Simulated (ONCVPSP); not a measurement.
# Pseudopotential generation for O: ONCV, PBE

Aim: build the potential from the settings below, then test how well it stands in for the atom: other configurations, scattering, ghost states and the plane-wave cutoff that it needs.

The numbers are computed with ONCVPSP 4.0.1.1 (patched build) (PBE, scalar-relativistic, spin-unpolarised reference atom).

### Step 1. The atom and the settings

The settings as typed:

| Quantity | Value |
| --- | --- |
| element | oxygen (O, Z = 8) |
| type | optimised norm-conserving Vanderbilt (ONCV) |
| frozen core | [He] |
| valence charge | 6 |
| reference configuration | 2s1 2p5 |
| partial waves | 2s: rc 0.85 bohr, ncon 4, nbas 7, qcut 6 1/bohr, 3 projectors, debl 1.7 Ha; 2p: rc 1.10 bohr, ncon 4, nbas 9, qcut 12.5 1/bohr, 2 projectors, debl 2.1 Ha; d scattering state at 0.23 Ha: rc 0.95 bohr, ncon 4, nbas 7, qcut 11.6 1/bohr, 2 projectors, debl 2 Ha |
| local potential | polynomial inside 0.65 bohr (lpopt 5, dvloc0 1 Ha) |
| core correction | Teter function, fcfact 1.75, rcfact 1 |

The nodes and maxima of the atom's own shells, from an earlier all-electron run, set the scale for the radii.

All-electron outer shells of the reference configuration (PBE, scalar-relativistic, ld1.x):

```csv
shell,level (eV),outermost node (bohr),outermost maximum (bohr)
1s,-515.42,–,0.13
2s,-24.42,0.28,0.87
2p,-9.45,–,0.82
```

### Step 2. Generating the potential

O.dat

```
# ATOM AND REFERENCE CONFIGURATION
# atsym  z   nc   nv     iexc    psfile
  O 8.00    1    2        4      upf
#
#   n    l    f
    1    0    2.00
    2    0    1.00
    2    1    5.00
#
# PSEUDOPOTENTIAL AND OPTIMIZATION
# lmax
    2
#
#   l,   rc,      ep,       ncon, nbas, qcut
    0    0.85    0.00    4    7    6.00
    1    1.10    0.00    4    9   12.50
    2    0.95    0.23    4    7   11.60
#
# LOCAL POTENTIAL
# lloc, lpopt,  rc(5),   dvloc0
    4    5    0.65    1.00
#
# VANDERBILT-KLEINMAN-BYLANDER PROJECTORs
# l, nproj, debl
    0    3    1.70
    1    2    2.10
    2    2    2.00
#
# MODEL CORE CHARGE
# icmod, fcfact, rcfact
    3    1.75    1.00
#
# LOG DERIVATIVE ANALYSIS
# epsh1, epsh2, depsh
   -2.00    5.00    0.02
#
# OUTPUT GRID
# rlmax, drl
    6.00    0.01
#
# TEST CONFIGURATIONS
# ncnf
    4
# nvcnf
#   n    l    f
    2
    2    0    2.00
    2    1    4.00
#
    2
    2    0    2.00
    2    1    3.00
#
    2
    2    0    2.00
    2    1    2.00
#
    2
    2    0    2.00
    2    1    0.00
#
```

Command:

```
$ oncvpsp.x < O.dat > O.out
```

Output in O.out (without the consistency checks and plot data):

```text
ONCVPSP  (Optimized Norm-Conservinng Vanderbilt PSeudopotential)
scalar-relativistic version 4.0.1.1, modified

#   n    l    f        energy (Ha)
    1    0    2.00    -1.8941227E+01
    2    0    1.00    -8.9742521E-01
    2    1    5.00    -3.4733384E-01

Reference configufation results
  iterations    20
  all-electron total energy (Ha)   -7.44524220D+01

Begin loop to  construct optimized pseudo wave functions
and semi-local pseudopoentials for all angular momenta

   Wellstate for l =  0  n =  3
     eigenvalue =   0.8026
     asymptotic potential =   1.3026
     half-point radius =  2.7306

   Wellstate for l =  0  n =  4
     eigenvalue =   2.5026
     asymptotic potential =   3.0026
     half-point radius =  2.8917

Calculating optimized projector #   1

 for l=   0

    Fraction of norm inside rc  0.322989
    Optimizing pswf for qcut=   5.99 a_B^-1,  ecut=  17.94 Ha
    Residual kinetic energy error=  2.46D-02 Ha

    Energy error per electron        Cutoff
         Ha          eV             Ha
         0.01000     0.27211       26.29
         0.00100     0.02721      137.60
         0.00010     0.00272      169.74
         0.00001     0.00027      231.76

Calculating optimized projector #   2

 for l=   0

    Fraction of norm inside rc  0.082465
    Optimizing pswf for qcut=   5.99 a_B^-1,  ecut=  17.94 Ha
    Residual kinetic energy error=  9.88D-03 Ha

    Energy error per electron        Cutoff
         Ha          eV             Ha
         0.01000     0.27211       17.85
         0.00100     0.02721       57.12
         0.00010     0.00272      192.39
         0.00001     0.00027      245.55

Calculating optimized projector #   3

 for l=   0

    Fraction of norm inside rc  0.057156
    Optimizing pswf for qcut=   5.99 a_B^-1,  ecut=  17.94 Ha
    Residual kinetic energy error=  1.20D-02 Ha

    Energy error per electron        Cutoff
         Ha          eV             Ha
         0.01000     0.27211       19.03
         0.00100     0.02721       46.17
         0.00010     0.00272      196.94
         0.00001     0.00027      289.63

   Wellstate for l =  1  n =  4
     eigenvalue =   1.7527
     asymptotic potential =   2.2527
     half-point radius =  3.7047

Calculating optimized projector #   1

 for l=   1

    Fraction of norm inside rc  0.501196
    Optimizing pswf for qcut=  12.49 a_B^-1,  ecut=  77.97 Ha
    Residual kinetic energy error=  5.11D-07 Ha

    Energy error per electron        Cutoff
         Ha          eV             Ha
         0.01000     0.27211       36.84
         0.00100     0.02721       50.24
         0.00010     0.00272       60.37
         0.00001     0.00027       68.34

Calculating optimized projector #   2

 for l=   1

    Fraction of norm inside rc  0.076553
    Optimizing pswf for qcut=  12.49 a_B^-1,  ecut=  77.97 Ha
    Residual kinetic energy error=  7.54D-07 Ha

    Energy error per electron        Cutoff
         Ha          eV             Ha
         0.01000     0.27211       33.24
         0.00100     0.02721       48.06
         0.00010     0.00272       60.04
         0.00001     0.00027       69.13

   Wellstate for l =  2  n =  3
     eigenvalue =   0.2300
     asymptotic potential =   0.7300
     half-point radius =  9.7247

   Wellstate for l =  2  n =  4
     eigenvalue =   2.2300
     asymptotic potential =   2.7300
     half-point radius =  3.1647

Calculating optimized projector #   1

 for l=   2

    Fraction of norm inside rc  0.000306
    Optimizing pswf for qcut=  11.59 a_B^-1,  ecut=  67.20 Ha
    Residual kinetic energy error=  1.09D-08 Ha

    Energy error per electron        Cutoff
         Ha          eV             Ha
         0.01000     0.27211        0.77
         0.00100     0.02721        2.86
         0.00010     0.00272        9.41
         0.00001     0.00027       22.33

Calculating optimized projector #   2

 for l=   2

    Fraction of norm inside rc  0.037468
    Optimizing pswf for qcut=  11.59 a_B^-1,  ecut=  67.20 Ha
    Residual kinetic energy error=  2.94D-06 Ha

    Energy error per electron        Cutoff
         Ha          eV             Ha
         0.01000     0.27211       13.75
         0.00100     0.02721       28.23
         0.00010     0.00272       45.31
         0.00001     0.00027       60.34

Construct Vanderbilt / Kleinmman-Bylander projectors

B matrix Hermiticity error, ll=   0
   1   2    9.7200E-05
   1   3   -1.8943E-04
   2   3    5.5686E-05

  Orthonormal projector coefficients -2.0439E+02  2.7408E+01  7.7978E+00

B matrix Hermiticity error, ll=   1
   1   2   -9.5865E-05

  Orthonormal projector coefficients -4.3657E+00 -9.8626E-01

B matrix Hermiticity error, ll=   2
   1   2    1.3080E-06

  Orthonormal projector coefficients -3.7810E+00 -5.8266E-01

Model core correction analysis
  based on d2Exc/dn_idn_j

d2excae - all-electron derivatives

   -5.478278D-02   -4.652920D-02
   -4.653164D-02   -4.413790D-02

d2excps - pseudofunction derivatives with no core correction

   -5.325443D-02   -4.787091D-02
   -4.787252D-02   -4.607486D-02

rms 2nd derivative error    1.556104E-03

rmatch, rhocmatch    0.3715   12.6652

Teter function model core charge with specified parameters

d2excps - pseudofunction derivatives with core correction

   -5.303294D-02   -4.771559D-02
   -4.771724D-02   -4.617562D-02

rms 2nd derivative error    1.583305E-03

Pseudoatom total energy  -15.215829

Diagnostic tests using Vanderbilt-Kleinman-Bylander pseudopotentials
  1 or more projectors used as specified by nproj input data

   l    rcore       rmatch      e in        delta e   norm test  slope test

   0   0.8532584   0.8791652  -0.8974252  -0.0000172   1.0000470   1.0007001
   0   0.8532584   0.8791652   0.8025748   0.0000178   1.0001968   1.0001968
   0   0.8532584   0.8791652   2.5025748   0.0000258   1.0002708   1.0002708

   1   1.1035545   1.1370608  -0.3473338  -0.0000072   1.0000393   1.0000552
   1   1.1035545   1.1370608   1.7526662  -0.0000053   1.0001659   1.0001659

   2   0.9502639   0.9791160   0.2300000  -0.0000101   1.0000777   1.0000777
   2   0.9502639   0.9791160   2.2300000   0.0000123   1.0001187   1.0001187

 Testing for bound ghosts
   n   l    E NL Schr. Eq   E Basis Diag.   E Cutoff

       0                      -23.245976    357.88  WARNING - GHOST(-)
   1   0       -0.897442       -0.840449    357.88

   2   1       -0.347341       -0.322272    323.59

 Testing for highly-localized positive-energy ghosts
       l    <radius>/rc     E Basis Diag.   E Cutoff

Test configuration 0

   n   l     f        eae           eps        diff
   1   0  2.0000  -18.94122740
   2   0  1.0000   -0.89742521   -0.89744245   -1.72D-05
   2   1  5.0000   -0.34733384   -0.34734103   -7.19D-06

    Total energies and differences
      AE_ref= -7.44524220D+01  AE_tst= -7.44524220D+01  dif=  0.00D+00
      PS_ref= -1.52158291D+01  PS_tst= -1.52158291D+01  dif=  1.07D-14
      PSP excitation error= -1.07D-14

Test configuration 1

   n   l     f        eae           eps        diff
   1   0  2.0000  -18.91476935
   2   0  2.0000   -0.88057190   -0.88127445   -7.03D-04
   2   1  4.0000   -0.33186936   -0.33141202    4.57D-04

    Total energies and differences
      AE_ref= -7.44524220D+01  AE_tst= -7.50018258D+01  dif= -5.49D-01
      PS_ref= -1.52158291D+01  PS_tst= -1.57658254D+01  dif= -5.50D-01
      PSP excitation error=  5.93D-04

Test configuration 2

   n   l     f        eae           eps        diff
   1   0  2.0000  -19.60819054
   2   0  2.0000   -1.45761465   -1.45815490   -5.40D-04
   2   1  3.0000   -0.89851879   -0.89672219    1.80D-03

    Total energies and differences
      AE_ref= -7.44524220D+01  AE_tst= -7.43980121D+01  dif=  5.44D-02
      PS_ref= -1.52158291D+01  PS_tst= -1.51629897D+01  dif=  5.28D-02
      PSP excitation error=  1.57D-03

Test configuration 3

   n   l     f        eae           eps        diff
   1   0  2.0000  -20.49678569
   2   0  2.0000   -2.14418580   -2.14383157    3.54D-04
   2   1  2.0000   -1.58911092   -1.58338464    5.73D-03

    Total energies and differences
      AE_ref= -7.44524220D+01  AE_tst= -7.31637494D+01  dif=  1.29D+00
      PS_ref= -1.52158291D+01  PS_tst= -1.39321081D+01  dif=  1.28D+00
      PSP excitation error=  4.95D-03

Test configuration 4

   n   l     f        eae           eps        diff
   1   0  2.0000  -22.80204874
   2   0  2.0000   -3.77503404   -3.75800772    1.70D-02

    Total energies and differences
      AE_ref= -7.44524220D+01  AE_tst= -6.83579341D+01  dif=  6.09D+00
      PS_ref= -1.52158291D+01  PS_tst= -9.16516329D+00  dif=  6.05D+00
      PSP excitation error=  4.38D-02
```

Run time: 5.4 s. Hardware: 1 thread of Neoverse-N1, shared host.

Partial waves on a coarse radial grid (AE all-electron, PS pseudo):

```csv
r (bohr),2s AE,2s PS
0.055,-0.3507,0.0605
0.110,-0.4197,0.1247
0.165,-0.3383,0.1939
0.220,-0.1842,0.2660
0.275,-0.0029,0.3376
0.330,0.1795,0.4071
0.385,0.3491,0.4760
0.440,0.4988,0.5488
0.495,0.6259,0.6282
0.550,0.7298,0.7122
0.605,0.8119,0.7935
0.660,0.8737,0.8627
0.715,0.9175,0.9135
0.770,0.9456,0.9449
0.825,0.9601,0.9601
0.880,0.9636,0.9635
0.935,0.9577,0.9577
0.990,0.9443,0.9443
1.045,0.9249,0.9249
1.100,0.9008,0.9008
1.155,0.8731,0.8731
1.210,0.8428,0.8428
1.265,0.8107,0.8106
1.320,0.7773,0.7773
1.375,0.7433,0.7433
1.430,0.7091,0.7091
```

Densities times 4π (e/bohr³); a dash where the program caps the true core:

| r (bohr) | pseudo valence | true core | model core |
| --- | --- | --- | --- |
| 0.055 | 1.767 | – | 20.67 |
| 0.165 | 5.646 | – | 11.73 |
| 0.275 | 10.3 | 53.13 | 3.523 |
| 0.385 | 12.81 | 10.41 | 0.4523 |
| 0.495 | 12.68 | 2.098 | 0.01068 |
| 0.605 | 10.98 | 0.4358 | 0.0004328 |
| 0.715 | 8.784 | 0.09196 | 2.373e-05 |
| 0.825 | 6.724 | 0.01974 | 2.01e-05 |
| 0.935 | 5.075 | 0.004283 | 6.452e-08 |
| 1.045 | 3.81 | 0.0009392 | 1.323e-06 |
| 1.155 | 2.846 | 0.0002091 | 0 |
| 1.265 | 2.118 | 4.672e-05 | 0 |
| 1.375 | 1.575 | 1.06e-05 | 0 |

### Step 3. The configuration tests of the same run

Excitation and ionisation energies from 2s1 2p5, with the error of the potential.

| valence configuration | charge | ΔE all-electron (eV) | error AE − PS (meV) |
| --- | --- | --- | --- |
| 2s2 2p4 | 0 | -14.950 | +16 |
| 2s2 2p3 | +1 | 1.481 | +43 |
| 2s2 2p2 | +2 | 35.067 | +135 |
| 2s2 2p0 | +4 | 165.839 | +1192 |

### Step 4. Logarithmic derivatives

Taken from the files of the generation run. The phase is arctan(r·R′/R) of the radial function R, unwrapped, with energies in Ha. A pole is an energy at which the radial function vanishes at the test radius. The pseudo phase is shifted by a multiple of π to meet the all-electron one at the reference energy. Levels narrower than the energy grid can be missing from the poles. The last column is the largest difference on the grid between −0.5 and +0.5 Ha.

```tsv
channel	radius (bohr)	reference (Ha)	poles AE	poles PS	window around the reference with phases within 0.05 rad (Ha)	largest difference near zero (rad)
s	0.86	-0.90	none	none	the whole range	0.000
p	1.12	-0.35	1.82	1.82	the whole range	0.000
d	0.96	0.23	none	none	the whole range	0.000
```

Phases (rad) along the scan:

```
E (Ha)    s AE    s PS    p AE    p PS
 -1.98  -0.357  -0.357   0.425   0.425
 -1.62  -0.512  -0.512   0.148   0.148
 -1.26  -0.651  -0.651  -0.199  -0.199
 -0.90  -0.774  -0.774  -0.553  -0.553
 -0.54  -0.879  -0.879  -0.845  -0.845
 -0.18  -0.970  -0.970  -1.058  -1.058
  0.18  -1.046  -1.046  -1.212  -1.212
  0.54  -1.112  -1.112  -1.324  -1.324
  0.90  -1.169  -1.169  -1.411  -1.411
  1.26  -1.218  -1.218  -1.481  -1.481
  1.62  -1.261  -1.261  -1.540  -1.540
  1.98  -1.299  -1.299  -1.593  -1.593
  2.34  -1.332  -1.332  -1.641  -1.641
  2.70  -1.362  -1.362  -1.688  -1.688
  3.06  -1.389  -1.389  -1.736  -1.736
  3.42  -1.414  -1.414  -1.786  -1.786
  3.78  -1.437  -1.437  -1.842  -1.842
  4.14  -1.458  -1.458  -1.907  -1.907
  4.50  -1.477  -1.477  -1.987  -1.987
  4.86  -1.495  -1.495  -2.089  -2.088
```

### Step 5. Convergence and ghost test

Read off the output, the cutoffs (Ha) at which the residual kinetic energy of the hardest occupied pseudo-wave falls to 1 and 0.1 mHa per electron: 138 Ha and 170 Ha.

The program's own ghost test: GHOST(-) flagged for s at -632.6 eV; no localised positive-energy state flagged.

Cutoff (Ha) at which the first wave of each channel reaches a given error (Ha per electron):

```
  error      s     p     d
1.0e-02   26.3  36.8   0.8
3.2e-03   96.3  43.7   1.3
1.0e-03  137.6  50.2   2.9
3.2e-04  156.4  55.4   5.4
1.0e-04  169.7  60.4   9.4
3.2e-05  182.5  64.6  15.1
1.0e-05  231.8  68.3  22.3
```

### Step 6. Outcome

| quantity | value |
| --- | --- |
| cutoffs for 1 and 0.1 mHa per electron, occupied waves | 138 Ha and 170 Ha |
| bound ghosts | s at -632.56 eV |
| GHOST(+) flags | none at low energy |
| largest test error (AE − PS) | +1192 meV, for 2s2 2p0 |
| largest phase difference near zero energy, channels read | 0.000 rad |
| rms error of d²Exc/dn², without and with the model core | 1.56 and 1.58 mHa |

It has a bound ghost (s), a state that the atom doesn't have, and that rules the file out. The worst unpolarised test, 2s2 2p0, is off by 1192 meV on 165.8 eV; by total energies transferability rates as poor. That test lies far up in energy; among those under 40 eV, nearer to bonding, the largest error is 135 meV. It counts as very hard, with 138 Ha needed at the looser tolerance. At the looser tolerance the 2s wave is the slowest; 2p needs 50 Ha. Near zero energy the phases of the channels with partial waves agree within 0.001 rad.
